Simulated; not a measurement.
# Mo: one candidate structure, part 2 of 2

Where does Mo go from the start given, F type (C2/c, No. 15)?

DFT PBE, scalar-relativistic, plane waves, PAW. The steps go on from the part before.

### 4 Full relaxation

The input, input.yaml:

```yaml
crystal:
  lattice:
    - [-1.5806246575, 1.5806246575, 1.5806246575]
    - [1.5806246575, -1.5806246575, 1.5806246575]
    - [1.5806246575, 1.5806246575, -1.5806246575]
  atoms:
    - { symbol: Mo, position: [0.0, 0.0, 0.0] }
basis:
  ecutwfc: 420
kpoints:
  mp_grid: { grid: [24, 24, 24] }
hamiltonian:
  xc: pbe
scf:
  occupations: { method: gaussian, width: 0.1 }
output:
  forces: true
  stress: true
  eigenvalues: true
relax:
  adjacent_minimum: "off"
  f_tol: 0.01
  max_steps: 80
  cell: { stress_tol: 0.05 }
```

Standard output:

```text
Warning: RAYON_NUM_THREADS=1 ignored (pool sized by the plan → 1); use --threads N
Engine: dft, x86_64-unknown-linux-gnu
Pseudopotentials: kind: paw
Pseudopotential: Mo, paw, valence charge 14, recommended cutoff 420 eV (normal), Mo.paw
Functional definition: PBE
  parameter kappa = 0.804
  parameter beta = 0.06672455060314922
  exchange = pbe_x(kappa = kappa, mu = beta*pi^2/3)
  correlation = pbe_c(beta = beta)
Crystal: 1 atoms, lattice volume = 15.796 Å³
Basis set: ecut = 420 eV, 321 PW (Γ), exchange–correlation on 40×40×40 points (8 copies of the dense FFT grid, shifted against one another)
Bands: 11, of which v1, the nominal top of the filled ones, is band 7 counted from 1 (6 counted from 0)
Symmetry: 48 space group operations
Space group: Im-3m (ITA 229), of the structure as read, at distance tolerance 2.5e-5 Å
k-points: 413 of 13824
Non-local potential: Mo, projectors of the file, l = 0: 3, l = 1: 2, l = 2: 2, l = 3: 1
PAW form: soft (Blöchl's): semilocal exchange-correlation on the pseudo side does not see the compensation charge
PAW one-centre angular grid: Mo, 590 points (default); XC on 64 Gauss nodes
Initial density: superposition of atomic densities (neutral atoms: chi_scale 0, normalization atom), corrected by the library's trained network
Initial wavefunctions: pseudopotential atomic-orbital guess
Functional: x = pbe(κ = 0.804, μ = 0.2195149727645171), c = pbe(β = 0.06672455060314922)
SCF iter   1: F=—  HF=-4956.023106 eV  |F-HF|=—  |Δ(HF+E_count)|=         —  Δρ=3.00e-3  dr2=7.62e-4  ethr=1.77e-3  ⟨swp⟩=5.0  Hψ=26440  notcnv=0
preconditioner: auto → none  [metal: Δε(μ)=0.013 eV  Ē_g=8.241 eV  σ=0.100 eV  W_gap=0.08  n_scr=0 (ndim 8)  ℏωp=22.9 eV  f_vac=0.000  D(μ)=0.73/eV (n_scr^D=12)]
SCF iter   2: F=—  HF=-4956.023025 eV  |F-HF|=—  |Δ(HF+E_count)|=   8.02e-5  Δρ=1.43e-3  dr2=1.26e-4  ethr=5.44e-6  ⟨swp⟩=2.5  Hψ=9955  notcnv=0
SCF iter   3: F=—  HF=-4956.023038 eV  |F-HF|=—  |Δ(HF+E_count)|=   1.21e-5  Δρ=3.34e-4  dr2=1.19e-5  ethr=8.99e-7  ⟨swp⟩=2.0  Hψ=7387  notcnv=0
SCF iter   4: F=—  HF=-4956.023037 eV  |F-HF|=—  |Δ(HF+E_count)|=   8.43e-7  Δρ=5.69e-5  dr2=1.77e-7  ethr=8.47e-8  ⟨swp⟩=2.1  Hψ=5640  notcnv=0
iter 5 did not close the SCF: its close was put off for the readings that it lacked (scf_convergence_deferred on its scf_iter line)
SCF iter   5: F=-4956.023037 eV  HF=-4956.023037 eV  |F-HF|=3.78e-8  |Δ(HF+E_count)|=   2.61e-8  Δρ=2.79e-5  dr2=4.98e-8  ethr=1.26e-9  ⟨swp⟩=2.0  Hψ=7411  notcnv=0
SCF iter   6: F=-4956.023037 eV  HF=-4956.023037 eV  |F-HF|=4.09e-9  |Δ(HF+E_count)|=   1.91e-8  Δρ=1.00e-5  dr2=5.66e-9  ethr=3.56e-10  ⟨swp⟩=2.2  Hψ=16080  notcnv=0
SCF 1 converged in 6 iterations: F = -4956.023037 eV  dr2 = 5.66e-9
relax step   1: F+E_penalty+E_count = -4956.02303671 eV  Δ(F+E_penalty+E_count) = +0.000e0 eV  max|allowed force component| = 0.000e0 eV/Å  Δτ_max = 0.0000 Å  P = -0.103 GPa  Ω = 15.796 Å³  (6 SCF iters, dr2 threshold 1.00e-7 eV, accepted)
Crystal: 1 atoms, lattice volume = 15.777 Å³
Initial density: handed on by an earlier stage of this run
Initial wavefunctions: those handed on with the density
iter 1 solved again at ethr=2.70e-9 eV; its pass at ethr=3.10e-3 eV (dr2=3.78e-7 eV) is discarded
SCF iter   1: F=—  HF=-4956.023036 eV  |F-HF|=—  |Δ(HF+E_count)|=         —  Δρ=7.08e-5  dr2=2.80e-7  ethr=2.70e-9  ⟨swp⟩=2.1  Hψ=31231  notcnv=0
preconditioner: auto → none  [metal: Δε(μ)=0.008 eV  Ē_g=8.247 eV  σ=0.100 eV  W_gap=0.04  n_scr=0 (ndim 8)  ℏωp=22.9 eV  f_vac=0.000  D(μ)=0.73/eV (n_scr^D=12)]
SCF iter   2: F=—  HF=-4956.023036 eV  |F-HF|=—  |Δ(HF+E_count)|=   1.01e-8  Δρ=3.57e-5  dr2=6.73e-8  ethr=2.00e-9  ⟨swp⟩=1.0  Hψ=4543  notcnv=0
SCF iter   3: F=-4956.023036 eV  HF=-4956.023036 eV  |F-HF|=6.98e-10  |Δ(HF+E_count)|=   3.84e-8  Δρ=2.70e-6  dr2=8.71e-10  ethr=1.88e-10  ⟨swp⟩=4.0  Hψ=13263  notcnv=0
SCF 2 converged in 3 iterations: F = -4956.023036 eV  dr2 = 8.71e-10
relax step   2: F+E_penalty+E_count = -4956.02303609 eV  Δ(F+E_penalty+E_count) = +6.145e-7 eV  max|allowed force component| = 0.000e0 eV/Å  Δτ_max = 0.0000 Å  P = +0.207 GPa  Ω = 15.777 Å³  energy of the carried Pulay correction = +5.537e-6 eV  (3 SCF iters, dr2 threshold 2.63e-8 eV, rejected (line search))
Crystal: 1 atoms, lattice volume = 15.790 Å³
iter 1 solved again at ethr=1.05e-9 eV; its pass at ethr=3.10e-3 eV (dr2=1.47e-7 eV) is discarded
SCF iter   1: F=—  HF=-4956.023041 eV  |F-HF|=—  |Δ(HF+E_count)|=         —  Δρ=4.47e-5  dr2=1.10e-7  ethr=1.05e-9  ⟨swp⟩=2.2  Hψ=31577  notcnv=0
preconditioner: auto → none  [metal: Δε(μ)=0.008 eV  Ē_g=8.240 eV  σ=0.100 eV  W_gap=0.04  n_scr=0 (ndim 8)  ℏωp=22.9 eV  f_vac=0.000  D(μ)=0.73/eV (n_scr^D=12)]
SCF iter   2: F=—  HF=-4956.023041 eV  |F-HF|=—  |Δ(HF+E_count)|=   5.72e-8  Δρ=2.28e-5  dr2=2.67e-8  ethr=7.87e-10  ⟨swp⟩=1.0  Hψ=4543  notcnv=0
SCF iter   3: F=—  HF=-4956.023041 eV  |F-HF|=—  |Δ(HF+E_count)|=   1.84e-8  Δρ=2.22e-6  dr2=6.59e-10  ethr=1.91e-10  ⟨swp⟩=2.0  Hψ=6629  notcnv=0
SCF iter   4: F=—  HF=-4956.023041 eV  |F-HF|=—  |Δ(HF+E_count)|=  2.75e-10  Δρ=6.59e-7  dr2=1.77e-11  ethr=4.71e-12  ⟨swp⟩=2.0  Hψ=7031  notcnv=0
SCF iter   5: F=-4956.023041 eV  HF=-4956.023041 eV  |F-HF|=1.82e-12  |Δ(HF+E_count)|=  5.46e-12  Δρ=1.51e-7  dr2=2.37e-12  ethr=1.00e-12  ⟨swp⟩=5.0  Hψ=16020  notcnv=0
SCF 3 converged in 5 iterations: F = -4956.023041 eV  dr2 = 2.37e-12
relax step   3: F+E_penalty+E_count = -4956.02304053 eV  Δ(F+E_penalty+E_count) = -3.818e-6 eV  max|allowed force component| = 0.000e0 eV/Å  Δτ_max = 0.0000 Å  P = +0.000 GPa  Ω = 15.790 Å³  energy of the carried Pulay correction = +1.833e-6 eV  (5 SCF iters, accepted)
Initial wavefunctions: pseudopotential atomic-orbital guess (no wavefunctions were taken with the density)
iter 1 solved again at ethr=2.36e-8 eV; its pass at ethr=3.10e-3 eV (dr2=3.31e-6 eV) is discarded
SCF iter   1: F=—  HF=-4956.023039 eV  |F-HF|=—  |Δ(HF+E_count)|=         —  Δρ=1.04e-6  dr2=2.11e-11  ethr=2.36e-8  ⟨swp⟩=3.2  Hψ=40047  notcnv=0
eigensolver tolerance schedule: the retry pair's looser diagonalisation over-reported the residual by 156902.73 of it (diagonalisation noise at an unbounded share of the residual, at the tolerance the schedule requests for it); recorded, not acted on — ethr = c·dr2/N_el stays at c = 1.0e-1
SCF iter   2: F=—  HF=-4956.023038 eV  |F-HF|=—  |Δ(HF+E_count)|=   8.40e-7  Δρ=6.95e-7  dr2=1.19e-11  ethr=1.00e-12  ⟨swp⟩=2.8  Hψ=8474  notcnv=0
SCF iter   3: F=-4956.023038 eV  HF=-4956.023038 eV  |F-HF|=0.00e0  |Δ(HF+E_count)|=  1.82e-12  Δρ=1.65e-7  dr2=7.87e-13  ethr=1.00e-12  ⟨swp⟩=5.7  Hψ=20038  notcnv=0
SCF 4 converged in 3 iterations: F = -4956.023038 eV  dr2 = 7.87e-13
relax step   4: F+E_penalty+E_count = -4956.02303808 eV  Δ(F+E_penalty+E_count) = +2.450e-6 eV  max|allowed force component| = 0.000e0 eV/Å  Δτ_max = 0.0000 Å  P = +0.000 GPa  Ω = 15.790 Å³  stress off target by 2.91e-4 GPa  SCF on the basis re-selected at this cell (its energy is not comparable with the rows above)  (3 SCF iters)
basis re-selected at this cell: Δ(F+E_penalty+E_count) = +2.450e-6 eV, ΔP = +0.000 GPa vs the last step (what re-selecting the basis moved, of the pressure what is left beyond the Pulay correction that the steps carried, after the strain that the cell walked since its last selection, with what the two solves' SCF thresholds leave and, on support functions, any second-order correction that the steps lacked; it is no measure of the basis error at this ecutwfc). This SCF's stress stands 2.91e-4 GPa from its target on what of the cell is left free (relax.cell.stress_tol is 5.00e-2 GPa) and its largest allowed force component is 0.00e0 eV/Å (relax.f_tol is 1.00e-2 eV/Å): within both
SCF converged after 3 iterations
Free energy (F): -4956.023038 eV
Harris-Foulkes:  -4956.023038 eV  (|F-HF|=0.00e0)
Internal energy: -4956.019385 eV  (E = F + TS)
E sigma→0 (E₀):  -4956.021212 eV
Entropy (-TS):   -0.003653 eV (-3.653 meV/atom)
Fermi energy:    20.905274 eV
--- Per-component energies (eV) ---
  E_band       = -58.177050
  E_kinetic    = 440.602576
  E_local      = -791.005864  (includes V_loc(G=0)·N_el)
  E_nonlocal   = 142.529845
  E_hartree    = 261.261124
  E_xc         = -183.487195
  E_vxc        = -229.006433  (∫ρ·V_xc dr)
  E_paw        = -3201.171114  (= ΣΔE_a)
  E_vpaw       = -143.819482  (= ΣTr[D̂ρ^β])
  E_aug_tail   = 0.000042  (compensation charges beyond the density's cutoff)
  E_ewald      = -1624.748799
  E_smearing   = -0.003653  (= −TS)
  E_closure    = -0.000000  (closes the sum)
  Σ components = -4956.023038   (vs F -4956.023038, Δ=0.00e0)
--- Forces (eV/Å), atoms counted from 1 ---
  atom   1  Mo     0.00000000     0.00000000    -0.00000000
  max |Σ_I F_I| component: 5.09e-31 eV/Å
--- Stress (GPa, compression-positive) ---
        0.000291      -0.000000      -0.000000
        0.000000       0.000291      -0.000000
       -0.000000       0.000000       0.000291
  P = ⅓ Tr σ = 0.0003 GPa (0.003 kbar)
--- Band table (eV; the first three rows and the last of 413) ---
  k-point 0: bands = ["-40.4243", "-13.7067", "-13.7067", "-13.7067", "13.6651", "19.5128", "19.5128", "19.5128", "22.4989", "22.4989", "35.5393"]
  k-point 1: bands = ["-40.4201", "-13.7314", "-13.7143", "-13.7068", "13.7417", "19.4696", "19.5066", "19.5842", "22.4332", "22.5000", "35.5970"]
  k-point 2: bands = ["-40.4077", "-13.8037", "-13.7367", "-13.7073", "13.9654", "19.3456", "19.4817", "19.7965", "22.2663", "22.5048", "35.7516"]
  k-point 412: bands = ["-39.9917", "-14.6422", "-14.6422", "-14.6422", "15.5012", "15.5012", "24.7761", "24.7761", "24.7761", "29.8318", "29.8318"]
--- Relaxed structure (3 steps of the walk, 2 accepted, 1 SCFs on fresh bases) ---
  F+E_penalty+E_count = -4956.02303808 eV   max|allowed force component| = 0.000e0 eV/Å   (the final SCF, on the basis selected at the relaxed cell)
  cell:  # Å, volume = 15.7897 Å³
    - [-1.580416556954415, 1.580416556954415, 1.580416556954415]
    - [1.580416556954415, -1.580416556954415, 1.580416556954415]
    - [1.580416556954415, 1.580416556954415, -1.580416556954415]
  atoms:
    - { symbol: Mo, position: [0.0, 0.0, 0.0] }
```

It took 21 s on 1 thread of an x86-64 CPU, shared host; peak memory 0.48 GiB.

The steps of the relaxation:

```csv
step,energy from step 1 (eV/cell),largest force component (eV/Å),pressure (GPa),volume (Å³)
1,0.0000,0.0000,-0.10,15.80
2,0.0000,0.0000,0.21,15.78
3,0.0000,0.0000,0.00,15.79
4,0.0000,0.0000,0.00,15.79
```

Step 1 is the start. Step 4 repeats the geometry before it on a plane-wave basis chosen anew for that cell, so its energy need not be comparable with the rows above.

Lengths and angles in the start's conventional setting:

|  | before | after | change |
| --- | --- | --- | --- |
| a (Å) | 3.161 | 3.161 | 0.0 % |
| b (Å) | 3.161 | 3.161 | 0.0 % |
| c (Å) | 3.161 | 3.161 | 0.0 % |
| volume (Å³/atom) | 15.80 | 15.79 | 0.0 % |
| shortest distance (Å) | 2.738 | 2.737 | 0.0 % |
| space group (0.01 Å) | Im-3m | Im-3m | same |

The run keeps the 48 symmetry operations of the start, so it could not have lowered the symmetry.

### 5 Results

The summary covers parts 1 to 2. Changes of volume or cell count from the first structure of part 1.

```
           quantity                                                                      value
cell (conventional)  a = 3.161 Å, b = 3.161 Å, c = 3.161 Å, α = 90.00°, β = 90.00°, γ = 90.00°
        space group                                                            Im-3m (No. 229)
             volume                                                              15.79 Å³/atom
    gap on the mesh                                                               none (metal)
```

The structure ended in another space group than at the start: C2/c to Im-3m. Where forces pass 15 eV/Å atoms stand far too close, the PAW spheres overlap strongly and those numbers are rough.
